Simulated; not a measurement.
# CH8BNOSi: molecular dynamics

Purpose: to follow the molecule's vibrations and see whether its bonds hold. The start is relaxed first. Runs: 150 steps of 0.5 fs under a Langevin thermostat at 700 K; 150 steps of 0.5 fs under a Nosé-Hoover thermostat at 1500 K. SMILES of the start: CBN[SiH2]O.

Program: an electronic-structure code. Level of theory: UKS PBE0-D4/STO-3G. These are calculated values, not measurements.

## (1) Starting point

Bond lengths: C1–B2 1.531 Å, B2–N3 1.498 Å, N3–Si4 1.876 Å, Si4–O5 1.731 Å, C1–H6 1.160 Å, C1–H7 1.082 Å, C1–H8 1.140 Å, B2–H9 1.145 Å, N3–H10 1.057 Å, Si4–H11 1.439 Å, Si4–H12 1.427 Å, O5–H13 1.019 Å. Angles (14 of 19 angles, heavy atoms first): C1–B2–N3 119.4°, B2–N3–Si4 108.8°, N3–Si4–O5 105.5°, C1–B2–H9 121.1°, N3–B2–H9 119.5°, B2–C1–H6 111.2°, B2–C1–H7 113.1°, B2–C1–H8 109.5°, B2–N3–H10 111.6°, Si4–N3–H10 105.9°, N3–Si4–H11 108.2°, N3–Si4–H12 109.5°, O5–Si4–H11 109.8°, O5–Si4–H12 110.1°.

Coordinates:

```xyz
13

C    -1.8725   -0.3855   -0.5189
B    -0.3924   -0.7328   -0.6953
N     0.4506   -0.9953    0.5145
Si    1.8206    0.2844    0.5872
O     1.0283    1.7930    0.8917
H    -2.0031    0.6164    0.0500
H    -2.4289   -1.1510    0.0066
H    -2.3390   -0.1774   -1.5379
H     0.0773   -0.8089   -1.7367
H    -0.1030   -0.8783    1.4072
H     2.6837   -0.0436    1.6905
H     2.4978    0.3298   -0.6682
H     0.6010    2.1146    0.0241
```

## (2) Preparing the start

input.yaml

```yaml
crystal:
  periodic: [false, false, false]
  atoms:
    - { symbol: C, position_ang: [-1.8725, -0.3855, -0.5189] }
    - { symbol: B, position_ang: [-0.3924, -0.7328, -0.6953] }
    - { symbol: "N", position_ang: [0.4506, -0.9953, 0.5145] }
    - { symbol: Si, position_ang: [1.8206, 0.2844, 0.5872] }
    - { symbol: O, position_ang: [1.0283, 1.793, 0.8917] }
    - { symbol: H, position_ang: [-2.0031, 0.6164, 0.05] }
    - { symbol: H, position_ang: [-2.4289, -1.151, 0.0066] }
    - { symbol: H, position_ang: [-2.339, -0.1774, -1.5379] }
    - { symbol: H, position_ang: [0.0773, -0.8089, -1.7367] }
    - { symbol: H, position_ang: [-0.103, -0.8783, 1.4072] }
    - { symbol: H, position_ang: [2.6837, -0.0436, 1.6905] }
    - { symbol: H, position_ang: [2.4978, 0.3298, -0.6682] }
    - { symbol: H, position_ang: [0.601, 2.1146, 0.0241] }
magnetization:
  spin_polarized: true
basis:
  gaussian: { orbitals: STO-3G }
hamiltonian:
  xc: pbe0
  dispersion: d4
relax:
  f_tol: 0.02
  max_steps: 40
```

Launch:

```sh
dft run input.yaml --threads 1 --pin off --max-ram 2048MiB --backend cpu --events-out ev --progress --plain --runs-dir out
```

The log of the run, cut to the lines that bear on the results:

```text
Warning: RAYON_NUM_THREADS=1 ignored (pool sized by the plan → 1); use --threads N
[...]
Functional definition: PBE0
[...]
534 factors; integrals over basis functions are off by at most 3.2e-5 eV
[...]
mean field -13089.84117615 eV, -481.0427906106 hartree, gradient 5.6e-6 eV, S^2 0.000000; 0 other end points of the search recorded, 0 dependent functions left out
[...]
reference -13089.84119466 eV, -481.0427912907 hartree; 24, 24 occupied and 13, 13 virtual orbitals, 534 factors
relax step   1: F+E_penalty+E_count = -13090.05599250 eV  Δ(F+E_penalty+E_count) = +0.000e0 eV  max|allowed force component| = 3.445e0 eV/Å  Δτ_max = 0.0000 Å  (25 SCF iters, accepted)
[...]
relax step   4: F+E_penalty+E_count = -13090.98842782 eV  Δ(F+E_penalty+E_count) = -1.622e-1 eV  max|allowed force component| = 5.970e-1 eV/Å  Δτ_max = 0.1932 Å  (26 SCF iters, accepted)
[...]
relax step   7: F+E_penalty+E_count = -13091.12309844 eV  Δ(F+E_penalty+E_count) = +2.158e-2 eV  max|allowed force component| = 1.117e0 eV/Å  Δτ_max = 0.1975 Å  (25 SCF iters, rejected (line search))
[...]
relax step  10: F+E_penalty+E_count = -13091.17811195 eV  Δ(F+E_penalty+E_count) = -2.879e-3 eV  max|allowed force component| = 1.808e-1 eV/Å  Δτ_max = 0.1181 Å  (26 SCF iters, accepted)
[...]
relax step  12: F+E_penalty+E_count = -13091.19434425 eV  Δ(F+E_penalty+E_count) = -1.251e-2 eV  max|allowed force component| = 1.419e-1 eV/Å  Δτ_max = 0.2000 Å  (25 SCF iters, accepted)
[...]
relax step  13: F+E_penalty+E_count = -13091.15780127 eV  Δ(F+E_penalty+E_count) = +3.654e-2 eV  max|allowed force component| = 9.782e-1 eV/Å  Δτ_max = 0.1988 Å  (25 SCF iters, rejected (line search))
[...]
534 factors; integrals over basis functions are off by at most 5.8e-5 eV
mean field -13090.99765218 eV, -481.0852903207 hartree, gradient 9.5e-6 eV, S^2 0.000000; 0 other end points of the search recorded, 0 dependent functions left out
[...]
reference -13090.99767136 eV, -481.0852910257 hartree; 24, 24 occupied and 13, 13 virtual orbitals, 534 factors
```

## (3) The output, continued: start relaxed

Output, continued:

```text
relax step  14: F+E_penalty+E_count = -13091.20020818 eV  Δ(F+E_penalty+E_count) = -5.864e-3 eV  max|allowed force component| = 1.243e-1 eV/Å  Δτ_max = 0.0994 Å  (27 SCF iters, accepted)
these checks for a lower state are left out or cut short: starts, cluster_reference, orbital_swaps, neighbouring_geometries, increment
534 factors; integrals over basis functions are off by at most 6.0e-5 eV
mean field -13090.99890740 eV, -481.0853364493 hartree, gradient 1.0e-5 eV, S^2 0.000000; 0 other end points of the search recorded, 0 dependent functions left out
the calculation of the forces begins
reference -13090.99892655 eV, -481.0853371529 hartree; 24, 24 occupied and 13, 13 virtual orbitals, 534 factors
relax step  15: F+E_penalty+E_count = -13091.20109498 eV  Δ(F+E_penalty+E_count) = -8.868e-4 eV  max|allowed force component| = 1.112e-1 eV/Å  Δτ_max = 0.0999 Å  (26 SCF iters, accepted)
these checks for a lower state are left out or cut short: starts, cluster_reference, orbital_swaps, neighbouring_geometries, increment
534 factors; integrals over basis functions are off by at most 6.1e-5 eV
mean field -13091.00265181 eV, -481.0854740539 hartree, gradient 1.0e-5 eV, S^2 0.000000; 0 other end points of the search recorded, 0 dependent functions left out
the calculation of the forces begins
reference -13091.00267094 eV, -481.0854747568 hartree; 24, 24 occupied and 13, 13 virtual orbitals, 534 factors
relax step  16: F+E_penalty+E_count = -13091.20493307 eV  Δ(F+E_penalty+E_count) = -3.838e-3 eV  max|allowed force component| = 8.905e-2 eV/Å  Δτ_max = 0.0384 Å  (27 SCF iters, accepted)
these checks for a lower state are left out or cut short: starts, cluster_reference, orbital_swaps, neighbouring_geometries, increment
534 factors; integrals over basis functions are off by at most 6.1e-5 eV
mean field -13091.00391262 eV, -481.0855203877 hartree, gradient 9.5e-6 eV, S^2 0.000000; 0 other end points of the search recorded, 0 dependent functions left out
the calculation of the forces begins
reference -13091.00393176 eV, -481.0855210908 hartree; 24, 24 occupied and 13, 13 virtual orbitals, 534 factors
relax step  17: F+E_penalty+E_count = -13091.20620480 eV  Δ(F+E_penalty+E_count) = -1.272e-3 eV  max|allowed force component| = 8.217e-2 eV/Å  Δτ_max = 0.0334 Å  (25 SCF iters, accepted)
these checks for a lower state are left out or cut short: starts, cluster_reference, orbital_swaps, neighbouring_geometries, increment
534 factors; integrals over basis functions are off by at most 6.2e-5 eV
mean field evaluation 128: about -13091.0620 eV, gradient 1.0e-2 eV
mean field -13091.00554129 eV, -481.0855802401 hartree, gradient 9.1e-6 eV, S^2 0.000000; 0 other end points of the search recorded, 0 dependent functions left out
the calculation of the forces begins
reference -13091.00556048 eV, -481.0855809453 hartree; 24, 24 occupied and 13, 13 virtual orbitals, 534 factors
relax step  18: F+E_penalty+E_count = -13091.20774538 eV  Δ(F+E_penalty+E_count) = -1.541e-3 eV  max|allowed force component| = 1.279e-2 eV/Å  Δτ_max = 0.0473 Å  (26 SCF iters, accepted)
these checks for a lower state are left out or cut short: starts, cluster_reference, orbital_swaps, neighbouring_geometries, increment
534 factors; integrals over basis functions are off by at most 6.3e-5 eV
mean field -13091.00583846 eV, -481.0855911610 hartree, gradient 9.9e-6 eV, S^2 0.000000; 0 other end points of the search recorded, 0 dependent functions left out
the calculation of the forces begins
reference -13091.00585765 eV, -481.0855918660 hartree; 24, 24 occupied and 13, 13 virtual orbitals, 534 factors
relax step  19: F+E_penalty+E_count = -13091.20780868 eV  Δ(F+E_penalty+E_count) = -6.330e-5 eV  max|allowed force component| = 1.618e-1 eV/Å  Δτ_max = 0.0977 Å  (25 SCF iters, accepted)
these checks for a lower state are left out or cut short: starts, cluster_reference, orbital_swaps, neighbouring_geometries, increment
534 factors; integrals over basis functions are off by at most 6.3e-5 eV
mean field -13091.00697382 eV, -481.0856328846 hartree, gradient 1.0e-5 eV, S^2 0.000000; 0 other end points of the search recorded, 0 dependent functions left out
the calculation of the forces begins
reference -13091.00699301 eV, -481.0856335900 hartree; 24, 24 occupied and 13, 13 virtual orbitals, 534 factors
relax step  20: F+E_penalty+E_count = -13091.20896908 eV  Δ(F+E_penalty+E_count) = -1.160e-3 eV  max|allowed force component| = 4.549e-2 eV/Å  Δτ_max = 0.0255 Å  (28 SCF iters, accepted)
these checks for a lower state are left out or cut short: starts, cluster_reference, orbital_swaps, neighbouring_geometries, increment
534 factors; integrals over basis functions are off by at most 6.3e-5 eV
mean field -13091.00741309 eV, -481.0856490274 hartree, gradient 1.0e-5 eV, S^2 0.000000; 0 other end points of the search recorded, 0 dependent functions left out
the calculation of the forces begins
reference -13091.00743226 eV, -481.0856497319 hartree; 24, 24 occupied and 13, 13 virtual orbitals, 534 factors
relax step  21: F+E_penalty+E_count = -13091.20933638 eV  Δ(F+E_penalty+E_count) = -3.673e-4 eV  max|allowed force component| = 1.649e-2 eV/Å  Δτ_max = 0.0207 Å  (27 SCF iters, accepted)
these checks for a lower state are left out or cut short: starts, cluster_reference, orbital_swaps, neighbouring_geometries, increment
534 factors; integrals over basis functions are off by at most 6.3e-5 eV
mean field evaluation 160: about -13091.0081 eV, gradient 8.6e-6 eV
mean field -13091.00806284 eV, -481.0856729054 hartree, gradient 8.7e-6 eV, S^2 0.000000; 0 other end points of the search recorded, 0 dependent functions left out
the calculation of the forces begins
reference -13091.00808199 eV, -481.0856736091 hartree; 24, 24 occupied and 13, 13 virtual orbitals, 534 factors
relax step  22: F+E_penalty+E_count = -13091.20975664 eV  Δ(F+E_penalty+E_count) = -4.203e-4 eV  max|allowed force component| = 3.041e-2 eV/Å  Δτ_max = 0.0592 Å  (26 SCF iters, accepted)
these checks for a lower state are left out or cut short: starts, cluster_reference, orbital_swaps, neighbouring_geometries, increment
534 factors; integrals over basis functions are off by at most 6.4e-5 eV
mean field -13091.00745437 eV, -481.0856505447 hartree, gradient 9.7e-6 eV, S^2 0.000000; 0 other end points of the search recorded, 0 dependent functions left out
the calculation of the forces begins
reference -13091.00747355 eV, -481.0856512496 hartree; 24, 24 occupied and 13, 13 virtual orbitals, 534 factors
relax step  23: F+E_penalty+E_count = -13091.20896691 eV  Δ(F+E_penalty+E_count) = +7.897e-4 eV  max|allowed force component| = 1.065e-1 eV/Å  Δτ_max = 0.0466 Å  (27 SCF iters, rejected (line search))
these checks for a lower state are left out or cut short: starts, cluster_reference, orbital_swaps, neighbouring_geometries, increment
534 factors; integrals over basis functions are off by at most 6.4e-5 eV
mean field -13091.00837588 eV, -481.0856844095 hartree, gradient 1.0e-5 eV, S^2 0.000000; 0 other end points of the search recorded, 0 dependent functions left out
the calculation of the forces begins
reference -13091.00839503 eV, -481.0856851132 hartree; 24, 24 occupied and 13, 13 virtual orbitals, 534 factors
relax step  24: F+E_penalty+E_count = -13091.21002244 eV  Δ(F+E_penalty+E_count) = -2.658e-4 eV  max|allowed force component| = 1.885e-2 eV/Å  Δτ_max = 0.0227 Å  (28 SCF iters, accepted)
534 factors; integrals over basis functions are off by at most 6.4e-5 eV
mean field -13091.00837588 eV, -481.0856844095 hartree, gradient 1.0e-5 eV, S^2 0.000000; 1 other end points of the search recorded, 0 dependent functions left out
the calculation of the forces begins
reference -13091.00839503 eV, -481.0856851132 hartree; 24, 24 occupied and 13, 13 virtual orbitals, 534 factors
Total energy: -13091.21004159 eV, -481.0930954876 hartree
Atom 0 at    -2.119506    -0.731096    -0.596801 Å, force    -0.007010     0.001657     0.003663 eV/Å
Atom 1 at    -0.615957    -0.256279    -0.657452 Å, force     0.006318    -0.017968     0.001368 eV/Å
Atom 2 at     0.203477    -0.251948     0.461831 Å, force    -0.010445     0.018855     0.002080 eV/Å
Atom 3 at     1.887237     0.284491     0.540869 Å, force     0.007767     0.014587     0.008516 eV/Å
Atom 4 at     2.005634     1.842261     1.216384 Å, force    -0.012607    -0.012961    -0.016896 eV/Å
Atom 5 at    -2.793068     0.066432    -0.938348 Å, force     0.001877    -0.006192     0.003145 eV/Å
Atom 6 at    -2.442836    -1.036060     0.405829 Å, force     0.003127     0.004010    -0.011951 eV/Å
Atom 7 at    -2.283911    -1.580310    -1.274069 Å, force     0.002613     0.010691     0.006936 eV/Å
Atom 8 at    -0.153706     0.106771    -1.673751 Å, force    -0.000623    -0.002817     0.005028 eV/Å
Atom 9 at    -0.219801    -0.557022     1.361214 Å, force     0.007233    -0.003800    -0.011998 eV/Å
Atom 10 at     2.612501    -0.577914     1.443588 Å, force    -0.001898     0.003544    -0.005382 eV/Å
Atom 11 at     2.392858     0.211161    -0.813791 Å, force    -0.003127    -0.001031     0.005047 eV/Å
Atom 12 at     1.547477     2.444912     0.539296 Å, force     0.006772    -0.008575     0.010446 eV/Å
Dipole moment:     0.132733     0.017826     0.122509 e Å
```

Wall time 1.8 min (1 thread of Arm Neoverse V1, shared host); peak memory 0.2 GiB.

Step by step:

```tsv
step	energy from step 1 (eV)	largest force component (eV/Å)
1	0.0000	3.4450
2	-0.5628	1.5039
3	-0.7702	0.8292
4	-0.9324	0.5970
5	-1.0387	0.5137
6	-1.0887	0.5411
7x	-1.0671	1.1173
8	-1.1121	0.0735
9	-1.1192	0.0536
10	-1.1221	0.1808
11	-1.1258	0.1248
12	-1.1384	0.1419
13x	-1.1018	0.9782
14	-1.1442	0.1243
15	-1.1451	0.1112
16	-1.1489	0.0891
17	-1.1502	0.0822
18	-1.1518	0.0128
19	-1.1518	0.1618
20	-1.1530	0.0455
21	-1.1533	0.0165
22	-1.1538	0.0304
23x	-1.1530	0.1065
24	-1.1540	0.0189
```

Step 1 is the start. 3 steps were tried and not accepted (marked x).

After: Bond lengths: C1–B2 1.578 Å, B2–N3 1.387 Å, N3–Si4 1.769 Å, Si4–O5 1.702 Å, C1–H6 1.098 Å, C1–H7 1.097 Å, C1–H8 1.099 Å, B2–H9 1.174 Å, N3–H10 1.040 Å, Si4–H11 1.444 Å, Si4–H12 1.448 Å, O5–H13 1.016 Å. Angles (14 of 19 angles, heavy atoms first): C1–B2–N3 122.2°, B2–N3–Si4 126.8°, N3–Si4–O5 111.2°, C1–B2–H9 120.1°, N3–B2–H9 117.7°, B2–C1–H6 110.7°, B2–C1–H7 113.6°, B2–C1–H8 110.6°, B2–N3–H10 117.2°, Si4–N3–H10 116.0°, N3–Si4–H11 109.0°, N3–Si4–H12 106.0°, O5–Si4–H11 105.3°, O5–Si4–H12 113.2°.

## (4) Run 1

150 steps of 0.5 fs under a Langevin thermostat at 700 K, from the relaxed start. H is given a mass of 3.016 u.

input.yaml

```yaml
crystal:
  periodic: [false, false, false]
  atoms:
    - { symbol: C, position_ang: [-2.119506, -0.731096, -0.596801] }
    - { symbol: B, position_ang: [-0.615957, -0.256279, -0.657452] }
    - { symbol: "N", position_ang: [0.203477, -0.251948, 0.461831] }
    - { symbol: Si, position_ang: [1.887237, 0.284491, 0.540869] }
    - { symbol: O, position_ang: [2.005634, 1.842261, 1.216384] }
    - { symbol: H, position_ang: [-2.793068, 0.066432, -0.938348] }
    - { symbol: H, position_ang: [-2.442836, -1.03606, 0.405829] }
    - { symbol: H, position_ang: [-2.283911, -1.58031, -1.274069] }
    - { symbol: H, position_ang: [-0.153706, 0.106771, -1.673751] }
    - { symbol: H, position_ang: [-0.219801, -0.557022, 1.361214] }
    - { symbol: H, position_ang: [2.612501, -0.577914, 1.443588] }
    - { symbol: H, position_ang: [2.392858, 0.211161, -0.813791] }
    - { symbol: H, position_ang: [1.547477, 2.444912, 0.539296] }
magnetization:
  spin_polarized: true
basis:
  gaussian: { orbitals: STO-3G }
hamiltonian:
  xc: pbe0
  dispersion: d4
md:
  timestep: 0.5
  n_steps: 150
  ensemble: nvt_langevin
  temperature: 700.0
  initial_velocities: maxwell_boltzmann
  seed: 150504
  friction: 0.01
  masses: [{ species: H, mass: 3.016 }]
```

Launch:

```sh
dft run input.yaml --threads 1 --pin off --max-ram 2048MiB --backend cpu --events-out ev --progress --plain --runs-dir out
```

The log of the run, cut to the lines that bear on the results:

```text
Warning: RAYON_NUM_THREADS=1 ignored (pool sized by the plan → 1); use --threads N
[...]
Functional definition: PBE0
[...]
533 factors; integrals over basis functions are off by at most 1.6e-5 eV
[...]
mean field -13091.00838269 eV, -481.0856846598 hartree, gradient 2.2e-5 eV, S^2 0.000000; 0 other end points of the search recorded, 0 dependent functions left out
[...]
reference -13091.00840187 eV, -481.0856853646 hartree; 24, 24 occupied and 13, 13 virtual orbitals, 533 factors
md step     0: t =     0.00 fs  T =   646.2 K  F+E_penalty+E_count = -13091.21002925 eV  E_kin = 1.085784 eV  (24 SCF iters)
[...]
md step    18: t =     9.00 fs  T =   465.7 K  F+E_penalty+E_count = -13090.76347342 eV  E_kin = 0.782623 eV  (25 SCF iters, 3 dispersion substeps)
[...]
md step    36: t =    18.00 fs  T =   476.4 K  F+E_penalty+E_count = -13090.74127850 eV  E_kin = 0.800558 eV  (22 SCF iters, 3 dispersion substeps)
[...]
md step    54: t =    27.00 fs  T =   327.5 K  F+E_penalty+E_count = -13090.52804814 eV  E_kin = 0.550366 eV  (23 SCF iters, 3 dispersion substeps)
[...]
md step    72: t =    36.00 fs  T =   299.3 K  F+E_penalty+E_count = -13090.60417154 eV  E_kin = 0.502863 eV  (23 SCF iters, 3 dispersion substeps)
md step    73: t =    36.50 fs  T =   296.2 K  F+E_penalty+E_count = -13090.59842572 eV  E_kin = 0.497712 eV  (23 SCF iters, 3 dispersion substeps)
```

## (5) The output, continued: dynamics from the start

The log, continued, cut to the lines that bear on the results:

```text
md step    74: t =    37.00 fs  T =   330.0 K  F+E_penalty+E_count = -13090.59791473 eV  E_kin = 0.554481 eV  (22 SCF iters, 3 dispersion substeps)
[...]
md step    93: t =    46.50 fs  T =   421.2 K  F+E_penalty+E_count = -13090.65837167 eV  E_kin = 0.707834 eV  (22 SCF iters, 3 dispersion substeps)
[...]
md step   112: t =    56.00 fs  T =   429.5 K  F+E_penalty+E_count = -13090.57926234 eV  E_kin = 0.721714 eV  (23 SCF iters, 3 dispersion substeps)
[...]
md step   131: t =    65.50 fs  T =   412.4 K  F+E_penalty+E_count = -13090.72402653 eV  E_kin = 0.692998 eV  (25 SCF iters, 3 dispersion substeps)
[...]
md step   149: t =    74.50 fs  T =   381.0 K  F+E_penalty+E_count = -13090.43874940 eV  E_kin = 0.640307 eV  (29 SCF iters, 3 dispersion substeps)
[...]
Atom 3 at     1.811255     0.495599     0.526860 Å, force    -1.685757     0.764339    -1.446999 eV/Å
Atom 4 at     2.129280     2.024307     1.291522 Å, force    -0.369403    -0.302513    -0.232504 eV/Å
Atom 5 at    -2.796786    -0.297692    -1.487929 Å, force    -0.431800    -0.439239    -0.428174 eV/Å
Atom 6 at    -2.585331    -0.248721     0.277168 Å, force    -0.486133    -0.362641    -0.230239 eV/Å
Atom 7 at    -2.011288    -1.729540    -0.565782 Å, force    -0.562274     1.420299    -0.572992 eV/Å
Atom 8 at    -0.152457     0.416849    -1.763559 Å, force    -0.994638    -0.319993     1.197523 eV/Å
Atom 9 at    -0.556449    -0.219656     1.212784 Å, force     0.809400     0.019817     0.778103 eV/Å
Atom 10 at     2.470248    -0.481033     1.397021 Å, force    -0.009153     0.312062    -0.501821 eV/Å
Atom 11 at     2.024520     0.420366    -1.002366 Å, force     0.489091     0.183103     2.136638 eV/Å
Atom 12 at     1.467788     2.756287     0.977286 Å, force     0.452770    -1.222640    -0.232215 eV/Å
Dipole moment:     0.132868     0.053304     0.256992 e Å
```

Wall time 8.8 min (1 thread of Arm Neoverse V1, shared host); peak memory 0.14 GiB.

## (6) The trajectory

One step in 8; energies are changes from step 0:

```tsv
time (fs)	T (K)	potential energy change (meV/atom)
0.0	646	0.0
4.0	366	41.2
8.0	429	37.3
12.0	440	35.8
16.0	441	42.1
20.0	566	31.8
24.0	381	54.0
28.0	347	48.2
32.0	434	35.0
36.0	299	46.6
40.0	384	43.2
44.0	476	38.8
48.0	396	46.4
52.0	372	50.4
56.0	429	48.5
60.0	468	36.9
64.0	456	36.8
68.0	441	41.5
72.0	305	64.0
75.0	391	57.7
```

time (fs), T (K) and a bar:
```
      0.0        646 ##############################
      3.5        382 #######
      6.5        375 #######
     10.0        481 ################
     13.0        459 ##############
     16.5        448 #############
     19.5        540 #####################
     23.0        448 #############
     26.0        343 ####
     29.5        346 ####
     32.5        443 ############
     36.0        299 
     39.0        354 #####
     42.5        387 ########
     45.5        433 ############
     49.0        391 ########
     52.0        372 ######
     55.5        410 ##########
     58.5        452 #############
     62.0        456 ##############
     65.0        444 #############
     68.5        422 ###########
     71.5        335 ###
     75.0        391 ########
```

[end of part 1 of 2]
